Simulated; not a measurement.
# PPdN3: one candidate structure, part 3 of 3

Where does PPdN3 go from the start given, tetragonal perovskite type (P4mm, No. 99)?

DFT PBE, scalar-relativistic, plane waves, PAW. Earlier steps stand in the parts before.

### Step 4. Full relaxation

Input file input.yaml:

```yaml
crystal:
  lattice:
    - [3.4536297298, 0.0, 0.0]
    - [0.0, 3.4536297298, 0.0]
    - [0.0, 0.0, 5.1621036639]
  atoms:
    - { symbol: P, position: [0.0, 0.0, 0.2075289853] }
    - { symbol: Pd, position: [0.5, 0.5, 0.5865698197] }
    - { symbol: "N", position: [0.5, 0.5, 0.9336004692] }
    - { symbol: "N", position: [0.0, 0.5, 0.3661503629] }
    - { symbol: "N", position: [0.5, 0.0, 0.3661503629] }
basis:
  ecutwfc: 420
kpoints:
  mp_grid: { grid: [12, 12, 8] }
hamiltonian:
  xc: pbe
scf:
  occupations: { method: gaussian, width: 0.1 }
output:
  forces: true
  stress: true
  eigenvalues: true
relax:
  adjacent_minimum: "off"
  f_tol: 0.01
  max_steps: 80
  cell: { stress_tol: 0.05 }
```

On the command line:

```bash
> dft run input.yaml --threads 1 --pin off --max-ram 2560MiB --backend cpu --events-out ev --progress --plain --runs-dir out
```

Standard output:

```text
Warning: RAYON_NUM_THREADS=1 ignored (pool sized by the plan → 1); use --threads N
Engine: dft, aarch64-unknown-linux-gnu
Pseudopotentials: kind: paw
Pseudopotential: P, paw, valence charge 5, recommended cutoff 420 eV (normal), P.paw
Pseudopotential: Pd, paw, valence charge 18, recommended cutoff 420 eV (normal), Pd.paw
Pseudopotential: N, paw, valence charge 5, recommended cutoff 420 eV (normal), N.paw
Functional definition: PBE
  parameter kappa = 0.804
  parameter beta = 0.06672455060314922
  exchange = pbe_x(kappa = kappa, mu = beta*pi^2/3)
  correlation = pbe_c(beta = beta)
Crystal: 5 atoms, lattice volume = 61.571 Å³
Basis set: ecut = 420 eV, 1221 PW (Γ), exchange–correlation on 48×48×72 points (8 copies of the dense FFT grid, shifted against one another)
Bands: 24, of which v1, the nominal top of the filled ones, is band 19 counted from 1 (18 counted from 0)
Symmetry: 8 space group operations
Space group: P4mm (ITA 99), of the structure as read, at distance tolerance 3.9e-5 Å
k-points: 140 of 1152 (time reversal used)
Non-local potential: P, projectors of the file, l = 0: 2, l = 1: 2, l = 2: 2
Non-local potential: Pd, projectors of the file, l = 0: 2, l = 1: 2, l = 2: 2, l = 3: 1
Non-local potential: N, projectors of the file, l = 0: 2, l = 1: 2, l = 2: 1
PAW form: soft (Blöchl's): semilocal exchange-correlation on the pseudo side does not see the compensation charge
PAW one-centre angular grid: P, 110 points (default); XC on 64 Gauss nodes
PAW one-centre angular grid: Pd, 590 points (default); XC on 64 Gauss nodes
PAW one-centre angular grid: N, 110 points (default); XC on 64 Gauss nodes
Initial density: superposition of atomic densities (neutral atoms: chi_scale 0, normalization atom), corrected by the library's trained network
Initial wavefunctions: pseudopotential atomic-orbital guess
Functional: x = pbe(κ = 0.804, μ = 0.2195149727645171), c = pbe(β = 0.06672455060314922)
SCF iter   1: F=—  HF=-8873.307351 eV  |F-HF|=—  |Δ(HF+E_count)|=         —  Δρ=1.33e-2  dr2=1.01e-1  ethr=1.77e-3  ⟨swp⟩=6.4  Hψ=16952  notcnv=0
preconditioner: auto → LDOS  [metal: Δε(μ)=0.016 eV  Ē_g=9.363 eV  σ=0.100 eV  W_gap=0.09  n_scr=16 (ndim 8)  ℏωp=25.9 eV  f_vac=0.034  D(μ)=3.79/eV (n_scr^D=36)  β→1.0]
SCF iter   2: F=—  HF=-8873.297959 eV  |F-HF|=—  |Δ(HF+E_count)|=   9.39e-3  Δρ=4.30e-3  dr2=7.94e-3  ethr=2.67e-4  ⟨swp⟩=2.9  Hψ=7166  notcnv=0  defer=9
SCF iter   3: F=—  HF=-8873.296794 eV  |F-HF|=—  |Δ(HF+E_count)|=   1.17e-3  Δρ=1.52e-3  dr2=2.00e-3  ethr=2.09e-5  ⟨swp⟩=2.1  Hψ=5097  notcnv=0  defer=10
SCF iter   4: F=—  HF=-8873.296559 eV  |F-HF|=—  |Δ(HF+E_count)|=   2.34e-4  Δρ=7.55e-4  dr2=3.70e-4  ethr=5.27e-6  ⟨swp⟩=1.5  Hψ=3881  notcnv=0  defer=10
SCF iter   5: F=—  HF=-8873.296517 eV  |F-HF|=—  |Δ(HF+E_count)|=   4.19e-5  Δρ=1.80e-4  dr2=3.08e-5  ethr=9.73e-7  ⟨swp⟩=2.3  Hψ=5747  notcnv=0  defer=10
SCF iter   6: F=—  HF=-8873.296478 eV  |F-HF|=—  |Δ(HF+E_count)|=   3.92e-5  Δρ=5.01e-5  dr2=2.11e-6  ethr=8.11e-8  ⟨swp⟩=2.2  Hψ=4628  notcnv=0  defer=10
SCF iter   7: F=—  HF=-8873.296478 eV  |F-HF|=—  |Δ(HF+E_count)|=   9.90e-8  Δρ=1.36e-5  dr2=1.02e-7  ethr=5.54e-9  ⟨swp⟩=2.4  Hψ=4891  notcnv=0  defer=10
SCF iter   8: F=-8873.296478 eV  HF=-8873.296478 eV  |F-HF|=4.54e-9  |Δ(HF+E_count)|=   1.37e-8  Δρ=3.22e-6  dr2=8.12e-9  ethr=2.63e-10  ⟨swp⟩=7.2  Hψ=14773  notcnv=0
SCF 1 converged in 8 iterations: F = -8873.296478 eV  dr2 = 8.12e-9
relax step   1: F+E_penalty+E_count = -8873.29647808 eV  Δ(F+E_penalty+E_count) = +0.000e0 eV  max|allowed force component| = 4.562e-2 eV/Å  Δτ_max = 0.0000 Å  P = +0.081 GPa  Ω = 61.571 Å³  (8 SCF iters, dr2 threshold 1.00e-7 eV, accepted)
Crystal: 5 atoms, lattice volume = 61.579 Å³
Initial density: handed on by an earlier stage of this run
Initial wavefunctions: those handed on with the density
iter 1 solved again at ethr=1.68e-7 eV; its pass at ethr=3.10e-3 eV (dr2=6.38e-5 eV) is discarded
SCF iter   1: F=—  HF=-8873.296622 eV  |F-HF|=—  |Δ(HF+E_count)|=         —  Δρ=3.10e-4  dr2=5.57e-5  ethr=1.68e-7  ⟨swp⟩=2.5  Hψ=18124  notcnv=0
preconditioner: auto → LDOS  [metal: Δε(μ)=0.014 eV  Ē_g=9.346 eV  σ=0.100 eV  W_gap=0.08  n_scr=16 (ndim 8)  ℏωp=25.9 eV  f_vac=0.037  D(μ)=3.84/eV (n_scr^D=36)  β→1.0]
SCF iter   2: F=—  HF=-8873.296579 eV  |F-HF|=—  |Δ(HF+E_count)|=   4.34e-5  Δρ=1.20e-4  dr2=5.76e-6  ethr=1.47e-7  ⟨swp⟩=2.4  Hψ=5775  notcnv=0
SCF iter   3: F=—  HF=-8873.296578 eV  |F-HF|=—  |Δ(HF+E_count)|=   8.99e-7  Δρ=6.70e-5  dr2=3.03e-6  ethr=1.52e-8  ⟨swp⟩=2.0  Hψ=5904  notcnv=0
SCF iter   4: F=—  HF=-8873.296578 eV  |F-HF|=—  |Δ(HF+E_count)|=   3.85e-7  Δρ=2.67e-5  dr2=5.15e-7  ethr=7.97e-9  ⟨swp⟩=2.1  Hψ=5016  notcnv=0
SCF iter   5: F=-8873.296577 eV  HF=-8873.296577 eV  |F-HF|=3.52e-8  |Δ(HF+E_count)|=   6.81e-8  Δρ=6.83e-6  dr2=4.04e-8  ethr=3.42e-10  ⟨swp⟩=5.7  Hψ=14110  notcnv=0
SCF 2 converged in 5 iterations: F = -8873.296577 eV  dr2 = 4.04e-8
relax step   2: F+E_penalty+E_count = -8873.29657741 eV  Δ(F+E_penalty+E_count) = -9.932e-5 eV  max|allowed force component| = 1.952e-2 eV/Å  Δτ_max = 0.0021 Å  P = +0.006 GPa  Ω = 61.579 Å³  energy of the carried Pulay correction = -2.209e-5 eV  (5 SCF iters, dr2 threshold 1.30e-7 eV, accepted)
Crystal: 5 atoms, lattice volume = 61.620 Å³
iter 1 solved again at ethr=2.18e-7 eV; its pass at ethr=3.10e-3 eV (dr2=8.29e-5 eV) is discarded
SCF iter   1: F=—  HF=-8873.296533 eV  |F-HF|=—  |Δ(HF+E_count)|=         —  Δρ=3.07e-4  dr2=8.65e-5  ethr=2.18e-7  ⟨swp⟩=2.7  Hψ=17977  notcnv=0
preconditioner: auto → LDOS  [metal: Δε(μ)=0.017 eV  Ē_g=9.344 eV  σ=0.100 eV  W_gap=0.09  n_scr=16 (ndim 8)  ℏωp=25.9 eV  f_vac=0.037  D(μ)=3.84/eV (n_scr^D=36)  β→1.0]
SCF iter   2: F=—  HF=-8873.296489 eV  |F-HF|=—  |Δ(HF+E_count)|=   4.33e-5  Δρ=1.20e-4  dr2=1.16e-5  ethr=2.18e-7  ⟨swp⟩=1.0  Hψ=3360  notcnv=0
SCF iter   3: F=—  HF=-8873.296488 eV  |F-HF|=—  |Δ(HF+E_count)|=   7.52e-7  Δρ=6.59e-5  dr2=2.27e-6  ethr=3.05e-8  ⟨swp⟩=2.6  Hψ=6042  notcnv=0
SCF iter   4: F=—  HF=-8873.296488 eV  |F-HF|=—  |Δ(HF+E_count)|=   4.61e-7  Δρ=1.03e-5  dr2=5.72e-8  ethr=5.98e-9  ⟨swp⟩=2.8  Hψ=5948  notcnv=0
SCF iter   5: F=-8873.296488 eV  HF=-8873.296488 eV  |F-HF|=1.03e-8  |Δ(HF+E_count)|=   1.29e-9  Δρ=3.68e-6  dr2=1.23e-8  ethr=6.27e-11  ⟨swp⟩=6.1  Hψ=14150  notcnv=0
SCF 3 converged in 5 iterations: F = -8873.296488 eV  dr2 = 1.23e-8
relax step   3: F+E_penalty+E_count = -8873.29648801 eV  Δ(F+E_penalty+E_count) = +8.940e-5 eV  max|allowed force component| = 2.486e-2 eV/Å  Δτ_max = 0.0013 Å  P = -0.039 GPa  Ω = 61.620 Å³  energy of the carried Pulay correction = -1.414e-4 eV  (5 SCF iters, dr2 threshold 2.38e-8 eV, accepted)
[... 9 lines left out ...]
relax step   4: F+E_penalty+E_count = -8873.29651042 eV  Δ(F+E_penalty+E_count) = -2.242e-5 eV  max|allowed force component| = 1.680e-2 eV/Å  Δτ_max = 0.0014 Å  P = -0.006 GPa  Ω = 61.629 Å³  energy of the carried Pulay correction = -1.694e-4 eV  (5 SCF iters, dr2 threshold 3.86e-8 eV, accepted)
[... 10 lines left out ...]
relax step   5: F+E_penalty+E_count = -8873.29649699 eV  Δ(F+E_penalty+E_count) = +1.343e-5 eV  max|allowed force component| = 1.196e-2 eV/Å  Δτ_max = 0.0039 Å  P = -0.082 GPa  Ω = 61.662 Å³  energy of the carried Pulay correction = -2.641e-4 eV  (6 SCF iters, dr2 threshold 1.76e-8 eV, accepted)
[... 10 lines left out ...]
relax step   6: F+E_penalty+E_count = -8873.29668939 eV  Δ(F+E_penalty+E_count) = -1.924e-4 eV  max|allowed force component| = 7.877e-3 eV/Å  Δτ_max = 0.0025 Å  P = +0.010 GPa  Ω = 61.607 Å³  energy of the carried Pulay correction = -1.049e-4 eV  (6 SCF iters, dr2 threshold 2.24e-8 eV, accepted)
[... 9 lines left out ...]
relax step   7: F+E_penalty+E_count = -8873.29682764 eV  Δ(F+E_penalty+E_count) = -1.382e-4 eV  max|allowed force component| = 7.830e-3 eV/Å  Δτ_max = 0.0000 Å  P = +0.012 GPa  Ω = 61.607 Å³  stress off target by 6.82e-2 GPa  SCF on the basis re-selected at this cell (its energy is not comparable with the rows above)  (5 SCF iters)
[... 10 lines left out ...]
relax step   8: F+E_penalty+E_count = -8873.29686412 eV  Δ(F+E_penalty+E_count) = -3.648e-5 eV  max|allowed force component| = 2.115e-4 eV/Å  Δτ_max = 0.0009 Å  P = -0.000 GPa  Ω = 61.597 Å³  energy of the carried Pulay correction = +2.792e-5 eV  (5 SCF iters, dr2 threshold 1.16e-8 eV, accepted)
iter 1 solved again at ethr=1.37e-7 eV; its pass at ethr=3.10e-3 eV (dr2=5.19e-5 eV) is discarded
SCF iter   1: F=—  HF=-8873.296869 eV  |F-HF|=—  |Δ(HF+E_count)|=         —  Δρ=6.12e-6  dr2=1.11e-8  ethr=1.37e-7  ⟨swp⟩=3.9  Hψ=27204  notcnv=0
eigensolver tolerance schedule: the retry pair's looser diagonalisation over-reported the residual by 4686.71 of it (diagonalisation noise at 0.26 of the residual, at the tolerance the schedule requests for it); recorded, not acted on — ethr = c·dr2/N_el stays at c = 1.0e-1
preconditioner: auto → LDOS  [metal: Δε(μ)=0.003 eV  Ē_g=9.347 eV  σ=0.100 eV  W_gap=0.02  n_scr=16 (ndim 8)  ℏωp=25.9 eV  f_vac=0.037  D(μ)=3.86/eV (n_scr^D=36)  β→1.0]
SCF iter   2: F=—  HF=-8873.296835 eV  |F-HF|=—  |Δ(HF+E_count)|=   3.46e-5  Δρ=4.46e-6  dr2=4.91e-9  ethr=2.91e-11  ⟨swp⟩=3.3  Hψ=8121  notcnv=0
SCF iter   3: F=—  HF=-8873.296835 eV  |F-HF|=—  |Δ(HF+E_count)|=  9.73e-10  Δρ=1.56e-6  dr2=7.58e-10  ethr=1.29e-11  ⟨swp⟩=2.0  Hψ=5871  notcnv=0
SCF iter   4: F=—  HF=-8873.296835 eV  |F-HF|=—  |Δ(HF+E_count)|=  1.31e-10  Δρ=4.89e-7  dr2=9.63e-11  ethr=1.99e-12  ⟨swp⟩=2.5  Hψ=5516  notcnv=0
SCF iter   5: F=-8873.296835 eV  HF=-8873.296835 eV  |F-HF|=1.27e-11  |Δ(HF+E_count)|=  3.64e-12  Δρ=1.83e-7  dr2=2.14e-11  ethr=1.00e-12  ⟨swp⟩=6.4  Hψ=14274  notcnv=0
SCF 9 converged in 5 iterations: F = -8873.296835 eV  dr2 = 2.14e-11
relax step   9: F+E_penalty+E_count = -8873.29683462 eV  Δ(F+E_penalty+E_count) = +2.951e-5 eV  max|allowed force component| = 2.154e-4 eV/Å  Δτ_max = 0.0000 Å  P = -0.001 GPa  Ω = 61.597 Å³  stress off target by 3.87e-3 GPa  SCF on the basis re-selected at this cell (its energy is not comparable with the rows above)  (5 SCF iters)
basis re-selected at this cell: Δ(F+E_penalty+E_count) = +2.951e-5 eV, ΔP = -0.001 GPa vs the last step (what re-selecting the basis moved, of the pressure what is left beyond the Pulay correction that the steps carried, after the strain that the cell walked since its last selection, with what the two solves' SCF thresholds leave and, on support functions, any second-order correction that the steps lacked; it is no measure of the basis error at this ecutwfc). This SCF's stress stands 3.87e-3 GPa from its target on what of the cell is left free (relax.cell.stress_tol is 5.00e-2 GPa) and its largest allowed force component is 2.15e-4 eV/Å (relax.f_tol is 1.00e-2 eV/Å): within both
SCF converged after 5 iterations
Free energy (F): -8873.296835 eV
Harris-Foulkes:  -8873.296835 eV  (|F-HF|=1.27e-11)
Internal energy: -8873.277527 eV  (E = F + TS)
E sigma→0 (E₀):  -8873.287181 eV
Entropy (-TS):   -0.019308 eV (-3.862 meV/atom)
Fermi energy:    9.837342 eV
--- Per-component energies (eV) ---
  E_band       = -320.242865
  E_kinetic    = 959.558826
  E_local      = -3823.172111  (includes V_loc(G=0)·N_el)
  E_nonlocal   = 386.650380
  E_hartree    = 1519.639647
  E_xc         = -405.742239
  E_vxc        = -495.425156  (∫ρ·V_xc dr)
  E_paw        = -4695.951240  (= ΣΔE_a)
  E_vpaw       = -387.134614  (= ΣTr[D̂ρ^β])
  E_aug_tail   = 0.000446  (compensation charges beyond the density's cutoff)
  E_ewald      = -2814.261235
  E_smearing   = -0.019308  (= −TS)
  E_closure    = 0.000000  (closes the sum)
  Σ components = -8873.296835   (vs F -8873.296835, Δ=0.00e0)
--- Forces (eV/Å), atoms counted from 1 ---
  atom   1  P      0.00000000    -0.00000000    -0.00008677
  atom   2  Pd    -0.00000000    -0.00000000     0.00010165
  atom   3  N     -0.00000000    -0.00000000     0.00021585
  atom   4  N     -0.00000000    -0.00000000    -0.00011414
  atom   5  N      0.00000000    -0.00000000    -0.00011414
  max |Σ_I F_I| component: 2.46e-6 eV/Å
--- Stress (GPa, compression-positive) ---
       -0.003142      -0.000000       0.000000
       -0.000000      -0.003142       0.000000
        0.000000       0.000000       0.003867
  P = ⅓ Tr σ = -0.0008 GPa (-0.008 kbar)
--- Band table (eV; the first three rows and the last of 140) ---
  k-point 0: bands = ["-76.8274", "-42.9418", "-42.3114", "-42.3114", "-9.0941", "-4.1517", "-3.8381", "1.3263", "1.5288", "1.5288", "4.0755", "4.3345", "4.8297", "4.8297", "6.0830", "7.2711", "8.4308", "8.4308", "10.4431", "10.5184", "11.3408", "11.4017", "11.4017", "15.4408"]
  k-point 1: bands = ["-76.8274", "-42.9418", "-42.3114", "-42.3114", "-9.0841", "-4.1783", "-3.8374", "1.2739", "1.5140", "1.5140", "4.2097", "4.3271", "4.8725", "4.8725", "6.0833", "7.2673", "8.4401", "8.4401", "10.4558", "10.5340", "11.2307", "11.2962", "11.2962", "15.5098"]
  k-point 2: bands = ["-76.8274", "-42.9418", "-42.3114", "-42.3114", "-9.0597", "-4.2429", "-3.8357", "1.1662", "1.4790", "1.4790", "4.3094", "4.5075", "4.9766", "4.9766", "6.0838", "7.3027", "8.4650", "8.4650", "10.4870", "10.5156", "10.9668", "11.0486", "11.0486", "15.6615"]
  k-point 139: bands = ["-76.8261", "-42.9386", "-42.3278", "-42.3278", "-6.0251", "-6.0251", "-3.8494", "-3.2721", "1.8825", "4.4648", "4.4648", "4.7441", "5.0967", "5.0967", "5.2437", "5.3397", "7.8062", "8.7886", "9.9243", "9.9243", "10.2068", "11.6113", "15.9826", "15.9826"]
--- Relaxed structure (7 steps of the walk, 7 accepted, 2 SCFs on fresh bases) ---
  F+E_penalty+E_count = -8873.29683462 eV   max|allowed force component| = 2.154e-4 eV/Å   (the final SCF, on the basis selected at the relaxed cell)
  cell:  # Å, volume = 61.5968 Å³
    - [3.449674782114057, -2.1055562566886103e-35, -4.177423613270203e-32]
    - [-2.1055562566886103e-35, 3.449674782114057, 0.0]
    - [-6.24395069154483e-32, 0.0, 5.176087062227826]
  atoms:
    - { symbol: P, position: [-4.321817402777988e-33, 4.118046071574423e-84, 0.20836273652855997] }
    - { symbol: Pd, position: [0.5, 0.5, 0.5882305512578643] }
    - { symbol: N, position: [0.5, 0.5, 0.9336343867487971] }
    - { symbol: N, position: [-1.3104865672939689e-33, 0.5, 0.3648861627323894] }
    - { symbol: N, position: [0.5, 4.031135539288205e-68, 0.3648861627323894] }
```

Wall time 3.9 min (1 thread of Arm Neoverse V1, shared host); peak memory 0.48 GiB.

Step by step:

```csv
step,E - E(step 1) (eV/cell),largest force component (eV/Å),pressure (GPa),volume (Å³)
1,0.0000,0.0456,0.08,61.57
2,-0.0001,0.0195,0.01,61.58
3,0.0000,0.0249,-0.04,61.62
4,0.0000,0.0168,-0.01,61.63
5,0.0000,0.0120,-0.08,61.66
6,-0.0002,0.0079,0.01,61.61
7,-0.0004,0.0078,0.01,61.61
8,-0.0004,0.0002,0.00,61.60
9,-0.0004,0.0002,0.00,61.60
```

Step 1 is the start. Steps 7, 9 each repeat the geometry before them on a plane-wave basis chosen anew, so the energy can jump there without any move.

|  | before | after | change |
| --- | --- | --- | --- |
| a (Å) | 3.454 | 3.450 | -0.1 % |
| b (Å) | 3.454 | 3.450 | -0.1 % |
| c (Å) | 5.162 | 5.176 | +0.3 % |
| volume (Å³/atom) | 12.31 | 12.32 | 0.0 % |
| shortest distance (Å) | 1.791 | 1.788 | -0.2 % |
| space group (0.01 Å) | P4mm | P4mm | same |

The run keeps the 8 symmetry operations of the start, so it could not have lowered the symmetry.

### Step 5. Results

This closing draws on all 3 parts. Changes of volume or cell count from the first structure of part 1.

Formation energies count from the elements, computed with the same settings in runs not shown here.

```
                          quantity                                                                      value
                              cell  a = 3.450 Å, b = 3.450 Å, c = 5.176 Å, α = 90.00°, β = 90.00°, γ = 90.00°
                       space group                                                              P4mm (No. 99)
                            volume                                                              12.32 Å³/atom
                   gap on the mesh                                                               none (metal)
formation energy from the elements                                                             +1.455 eV/atom
```

**Reading.** The space group stayed P4mm, and from the first guess the volume went from 9.05 to 12.32 Å³/atom. The formation energy of +1.46 eV/atom is positive, so the elements lie lower than this structure; another structure of the compound can lie lower.
